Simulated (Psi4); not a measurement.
# CCSD(T)/def2-SVP (core potential) run of InCl3 (SMILES [Cl][In]([Cl])[Cl])

Aim: the vertical singlet–triplet gap of InCl3 at CCSD(T)/def2-SVP (core potential), from 2 runs. Input form: a Python script.

Program for the calculation: Psi4 1.11.

8 further runs of the same task are left out: 7 that didn't finish, 1 set aside as unsound or not needed.

## (1) The system as given

The species is InCl3 (4 atoms), meant as a singlet with charge 0. SMILES: `[Cl][In]([Cl])[Cl]`. Geometry: relaxed at PBE0-D4/def2-TZVP.

Bond lengths: Cl1–In2 2.293 Å, In2–Cl3 2.293 Å, In2–Cl4 2.293 Å. Angles: Cl1–In2–Cl3 120.0°, Cl1–In2–Cl4 120.0°, Cl3–In2–Cl4 120.0°.

## (2) A single-point energy at CCSD(T)/def2-SVP (core potential)

cl3in.xyz

```xyz
4
Cl3In
Cl    -0.202900     0.521500     2.213600
In     0.014400    -0.014800    -0.005300
Cl     1.015900    -1.985200    -0.615300
Cl    -0.772000     1.418300    -1.613200
```

calc.py

```python
import psi4

psi4.set_memory('2200 MB')
psi4.set_num_threads(1)
psi4.set_output_file('cl3in.out', False)

with open('cl3in.xyz') as f:
    atoms = ''.join(f.readlines()[2:])
molecule = psi4.geometry('0 1\n' + atoms + 'symmetry c1\nno_reorient\nno_com')

psi4.set_options(dict(basis='def2-SVP', puream=True, e_convergence=1e-09, d_convergence=1e-08, scf_type='pk', num_frozen_docc=19))

e, wfn = psi4.energy("ccsd(t)", molecule=molecule, return_wfn=True)
print('E =', round(e, 9))
```

Launch:

```
$ python calc.py
```

cl3in.out:

```text
[...]
    !!!  WARNING: ECP capability is in beta. Please check occupations closely.  !!!
[...]
  Running in c1 symmetry.
[...]
  Nuclear repulsion =  362.685155561282500
[...]
  Multiplicity = 1
[...]
  Nalpha       = 36
  Nbeta        = 36
[...]
    Number of basis functions: 80
[...]
   @RHF iter   1: -1567.37148261549669   -1.42035e+00   3.89598e-03 DIIS/ADIIS
[...]
   @RHF iter  11: -1567.43675912610547   -2.27374e-12   2.53888e-09 DIIS
[...]
    Orbital Energies [Eh]
    ---------------------
    Doubly Occupied:
       1A   -104.798213     2A   -104.798198     3A   -104.798157
       4A    -10.560508     5A    -10.560503     6A    -10.560457
       7A     -8.034984     8A     -8.034976     9A     -8.034931
      10A     -8.032523    11A     -8.032516    12A     -8.032471
      13A     -8.032366    14A     -8.032359    15A     -8.032314
      16A     -5.475906    17A     -3.736667    18A     -3.731744
      19A     -3.731743    20A     -1.146770    21A     -1.146767
      22A     -1.145562    23A     -1.120704    24A     -1.120702
      25A     -1.067422    26A     -1.049071    27A     -1.049034
      28A     -0.595128    29A     -0.513638    30A     -0.513614
      31A     -0.490898    32A     -0.469888    33A     -0.469855
      34A     -0.465643    35A     -0.465642    36A     -0.464488
[...]
  @RHF Final Energy: -1567.43675912610547
   => Energetics <=
    Nuclear Repulsion Energy =            362.6851555612824995
    One-Electron Energy =               -2963.5511049431052015
    Two-Electron Energy =                1033.4291902557172307
    Total Energy =                      -1567.4367591261054713
[...]
 Multipole Moments:
 ------------------------------------------------------------------------------------
     Multipole            Electronic (a.u.)      Nuclear  (a.u.)        Total (a.u.)
 ------------------------------------------------------------------------------------
 L = 1.  Multiply by 2.5417464519 to convert [e a0] to [Debye]
 Dipole X            :         -1.8869333            1.8885923            0.0016590
 Dipole Y            :          2.0465118           -2.0458175            0.0006943
 Dipole Z            :          0.6879352           -0.6889941           -0.0010589
 Magnitude           :                                                    0.0020870
[...]
      * MP2 total energy                      = -1567.904478099878361
[...]
      * CCSD total energy                     = -1567.942174217301726
[...]
      * CCSD(T) total energy                  = -1567.953741106070311
```

The script printed:

```text
E = -1567.953741106
```

Run time: 2 min. Hardware: 1 thread of Intel Xeon at 2.50GHz (Skylake/Cascade Lake), shared host; peak memory 0.39 GiB.

## (3) The triplet at the same level

cl3in.py

```python
import psi4

psi4.set_memory(2200000000)
psi4.set_num_threads(1)
psi4.set_output_file('psi4.out', False)

mol = psi4.geometry("""
0 3
Cl    -0.202900     0.521500     2.213600
In     0.014400    -0.014800    -0.005300
Cl     1.015900    -1.985200    -0.615300
Cl    -0.772000     1.418300    -1.613200
symmetry c1
""")

psi4.set_options({
    'basis': 'def2-SVP',
    'reference': 'uhf',
    'puream': True,
    'e_convergence': 1e-09,
    'd_convergence': 1e-08,
    'scf_type': 'pk',
    'num_frozen_docc': 19,
    'maxiter': 100,
})

e_tot, wfn = psi4.energy('ccsd(t)', return_wfn=True)
print(f'total energy {e_tot:.8f} hartree = {e_tot * 27.211386:.5f} eV')
```

Launch:

```
$ python cl3in.py
```

psi4.out:

```text
[...]
    !!!  WARNING: ECP capability is in beta. Please check occupations closely.  !!!
[...]
  Running in c1 symmetry.
[...]
  Nuclear repulsion =  362.685155561282500
[...]
  Multiplicity = 3
[...]
  Nalpha       = 37
  Nbeta        = 35
[...]
    Number of basis functions: 80
[...]
   @UHF iter   1: -1567.15441989615965   -1.22485e+00   3.53603e-03 ADIIS/DIIS
[...]
   @UHF iter  29: -1567.23225203918923   -4.09273e-12   9.15984e-09 DIIS
[...]
   @S^2 Observed:                2.015496038E+00
[...]
    Orbital Energies [Eh]
    ---------------------
    Alpha Occupied:
       1A   -104.949417     2A   -104.745942     3A   -104.745929
       4A    -10.715351     5A    -10.509958     6A    -10.509956
       7A     -8.205490     8A     -8.185031     9A     -8.180311
      10A     -7.987312    11A     -7.987306    12A     -7.981212
      13A     -7.981205    14A     -7.981078    15A     -7.981073
      16A     -5.421917    17A     -3.678300    18A     -3.676541
      19A     -3.672739    20A     -1.270493    21A     -1.099902
      22A     -1.096947    23A     -1.067155    24A     -1.065858
      25A     -1.060477    26A     -1.018308    27A     -1.011081
      28A     -0.682009    29A     -0.676565    30A     -0.609384
      31A     -0.535588    32A     -0.483888    33A     -0.441970
      34A     -0.440076    35A     -0.425789    36A     -0.425441
[...]
  @UHF Final Energy: -1567.23225203918923
   => Energetics <=
    Nuclear Repulsion Energy =            362.6851555612824995
    One-Electron Energy =               -2963.8252534521197958
    Two-Electron Energy =                1033.9078458516480623
    Total Energy =                      -1567.2322520391892340
  UHF NO Occupations:
  HONO-2 :   35  A 1.9967988
  HONO-1 :   36  A 1.0000000
[...]
 Multipole Moments:
 ------------------------------------------------------------------------------------
     Multipole            Electronic (a.u.)      Nuclear  (a.u.)        Total (a.u.)
 ------------------------------------------------------------------------------------
 L = 1.  Multiply by 2.5417464519 to convert [e a0] to [Debye]
 Dipole X            :          1.0547279           -0.0230560            1.0316719
 Dipole Y            :         -2.0376786           -0.0104800           -2.0481586
 Dipole Z            :         -0.6436697            0.0104800           -0.6331897
 Magnitude           :                                                    2.3791238
[...]
      * MP2 total energy                      = -1567.684874315838442
[...]
      * CCSD total energy                     = -1567.729793061729879
[...]
      * CCSD(T) total energy                     = -1567.742339300157255
```

Standard output:

```text
total energy -1567.74233930 hartree = -42660.44194 eV
```

Run time: 5.1 min. Hardware: 1 thread of Intel Xeon at 2.50GHz (Skylake/Cascade Lake), shared host; peak memory 0.4 GiB.

## (4) What came out

Level: CCSD(T)/def2-SVP (core potential), 19 core orbitals frozen.

```
                                                           quantity           value
                                              singlet: total energy  -1567.95374 Eh
                       singlet: HOMO energy (Hartree–Fock orbitals)       -12.64 eV
                       singlet: LUMO energy (Hartree–Fock orbitals)         0.79 eV
                     singlet: HOMO–LUMO gap (Hartree–Fock orbitals)        13.43 eV
              singlet: correlation energy (19 core orbitals frozen)      -517.0 mEh
                                            singlet: (T) correction      -11.57 mEh
                                             singlet: T1 diagnostic           0.010
                                              triplet: total energy  -1567.74234 Eh
triplet: HOMO energy (Hartree–Fock orbitals) (highest over α and β)        -6.09 eV
 triplet: LUMO energy (Hartree–Fock orbitals) (lowest over α and β)        -3.66 eV
              triplet: correlation energy (19 core orbitals frozen)      -510.1 mEh
                                            triplet: (T) correction      -12.55 mEh
                         triplet: ⟨S²⟩ of the reference determinant           2.015
                                             triplet: T1 diagnostic           0.034
                   vertical energy of the triplet above the singlet        5.753 eV
```

At this shape the triplet lies 5.75 eV (133 kcal/mol) above the singlet. The triples (singlet) make up 2.2 % of the correlation energy. The triples (triplet) make up 2.5 % of the correlation energy.
